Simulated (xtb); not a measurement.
# C2H6As2 (SMILES C1C[As@@H][As@H]1), run twice

Wanted: a single-point energy of C2H6As2, GFN2-xTB.

The calculation is run with xtb 6.7.1.

## 1. Starting point

C2H6As2: 10 atoms, total charge 0, spin state singlet. As SMILES, `C1C[As@@H][As@H]1`. Geometry: a GFN2-xTB relaxation, a rough one for these elements and not checked as a minimum.

Bond lengths: C1–C2 1.526 Å, C2–As3 1.995 Å, C1–As4 1.994 Å, As3–As4 2.435 Å, C1–H5 1.095 Å, C1–H6 1.096 Å, C2–H7 1.095 Å, C2–H8 1.095 Å, As3–H9 1.523 Å, As4–H10 1.523 Å. Some angles: C1–C2–As3 101.2°, C2–C1–As4 101.2°, C2–As3–As4 75.6°, C1–As4–As3 75.6°, C1–C2–H7 110.3°, C1–C2–H8 114.0°, As3–C2–H7 108.0°, As3–C2–H8 115.8°, C2–C1–H5 114.1°, C2–C1–H6 110.4°.

## 2. Try one

File input.inp:

```
$chrg 0
$spin 0
$end
```

File geom.xyz:

```xyz
10
start
C     -0.73104000     0.30875000    -0.51218000
C     -0.08311000    -0.93728000     0.08442000
As     1.27048000    -0.12469000     1.30372000
As     0.71661000     1.65719000    -0.26001000
H     -1.08633000     0.17919000    -1.53990000
H     -1.58939000     0.61907000     0.09369000
H      0.45237000    -1.49567000    -0.69059000
H     -0.79205000    -1.62748000     0.55301000
H      0.22250000     0.39396000     2.27980000
H      1.61997000     1.02696000    -1.31196000
```

The run is started by

```
$ xtb geom.xyz --sp --gfn2 --iterations 8 -I input.inp -P 1 > run.log
```

The program printed:

```text
* xtb version 6.7.1
   ID    Z sym.   atoms
    1    6 C      1, 2
    2   33 As     3, 4
    3    1 H      5-10

           -------------------------------------------------
          |                Calculation Setup                |
           -------------------------------------------------

          program call               : xtb geom.xyz --sp --gfn2 --iterations 8 -I input.inp -P 1
          coordinate file            : geom.xyz
          omp threads                :                     1

           -------------------------------------------------
          |                 G F N 2 - x T B                 |
           -------------------------------------------------

[... 2 lines left out ...]
        zeta-weighting                 0.500000
[... 34 lines left out ...]
          :  -> SCF convergence          0.1000000E-05 Eh   :
          :  -> wf. convergence          0.1000000E-03 e    :
[... 12 lines left out ...]
   *** convergence criteria cannot be satisfied within 8 iterations ***
[... 16 lines left out ...]
 SCC (total)                   0 d,  0 h,  0 min,  0.007 sec
 SCC setup                      ...        0 min,  0.000 sec (  1.463%)
 Dispersion                     ...        0 min,  0.000 sec (  0.872%)
 classical contributions        ...        0 min,  0.000 sec (  0.328%)
 integral evaluation            ...        0 min,  0.001 sec ( 20.585%)
 iterations                     ...        0 min,  0.002 sec ( 35.095%)
 molecular gradient             ...        0 min,  0.003 sec ( 39.596%)
 printout                       ...        0 min,  0.000 sec (  1.848%)

########################################################################
[ERROR] Program stopped due to fatal error
-3- Single point calculation terminated
-2- xtb_calculator_singlepoint: Electronic structure method terminated
-1- scf: Self consistent charge iterator did not converge
########################################################################
```

Standard error:

```text
ERROR STOP
Error termination. Backtrace:
abnormal termination of xtb
```

Wall time 0.079 s (1 thread of Intel Xeon Platinum 8259CL at 2.50GHz (Skylake/Cascade Lake), shared host).

## 3. Reading the log

No converged result was reached.

The log says `1- scf: Self consistent charge iterator did not converge`. In place of `xtb geom.xyz --sp --gfn2 --iterations 8 -I input.inp -P 1 > run.log` the sound input has `xtb --iterations 40 -P 1 -- geom.xyz | tee xtb.out`. 

## 4. The mended input

geom.xyz is that of step 2.

The run is started by

```
$ xtb --iterations 40 -P 1 -- geom.xyz | tee xtb.out
```

The program printed:

```text
* xtb version 6.7.1
[...]
          :  # basis functions                  34          :
[...]
          :  # electrons                        24          :
[...]
          :  Hamiltonian                  GFN2-xTB          :
[...]
          :  net charge                          0          :
          :  unpaired electrons                  0          :
[...]
   *** convergence criteria satisfied after 12 iterations ***
[...]
         ::                     SUMMARY                     ::
         :::::::::::::::::::::::::::::::::::::::::::::::::::::
         :: total energy             -12.057411694430 Eh    ::
         :: gradient norm              0.000358386376 Eh/a0 ::
         :: HOMO-LUMO gap              4.583496900773 eV    ::
         ::.................................................::
         :: SCC energy               -12.155789261416 Eh    ::
         :: -> isotropic ES           -0.000734654558 Eh    ::
         :: -> anisotropic ES         -0.000835654446 Eh    ::
         :: -> anisotropic XC          0.002986967505 Eh    ::
         :: -> dispersion             -0.007520145609 Eh    ::
         :: repulsion energy           0.098377566986 Eh    ::
         :: add. restraining           0.000000000000 Eh    ::
         :: total charge              -0.000000000000 e     ::
         :::::::::::::::::::::::::::::::::::::::::::::::::::::
[...]
        12        2.0000           -0.3650168              -9.9326 (HOMO)
        13                         -0.1965764              -5.3491 (LUMO)
[...]
     #   Z          covCN         q      C6AA      α(0)
     1   6 C        3.922    -0.088    22.117     6.684
     2   6 C        3.922    -0.088    22.119     6.684
     3  33 As       3.035     0.105   211.170    26.629
     4  33 As       3.036     0.105   211.173    26.630
     5   1 H        0.924     0.013     2.837     2.634
     6   1 H        0.924     0.018     2.768     2.602
     7   1 H        0.925     0.018     2.767     2.601
     8   1 H        0.924     0.013     2.836     2.634
     9   1 H        0.969    -0.048     4.028     3.137
    10   1 H        0.969    -0.048     4.029     3.137
[...]
molecular dipole:
                 x           y           z       tot (Debye)
 q only:        0.279       0.215       0.147
   full:       -0.494      -0.381      -0.259       1.719
molecular quadrupole (traceless):
[...]
          | TOTAL ENERGY              -12.057411694430 Eh   |
          | GRADIENT NORM               0.000358386376 Eh/α |
          | HOMO-LUMO GAP               4.583496900773 eV   |
           -------------------------------------------------
[...]
```

Standard error:

```text
normal termination of xtb
```

It took 0.042 s on 1 thread of Intel Xeon Platinum 8259CL at 2.50GHz (Skylake/Cascade Lake), shared host.

## 5. What came out

At GFN2-xTB:

```
                      quantity          value
                  total energy   -12.05741 Eh
                 dipole moment         1.72 D
                   HOMO energy       -9.93 eV
                   LUMO energy       -5.35 eV
                 HOMO–LUMO gap        4.58 eV
             dispersion energy  -19.74 kJ/mol
mean polarisability (D4 model)     83.4 bohr³
```
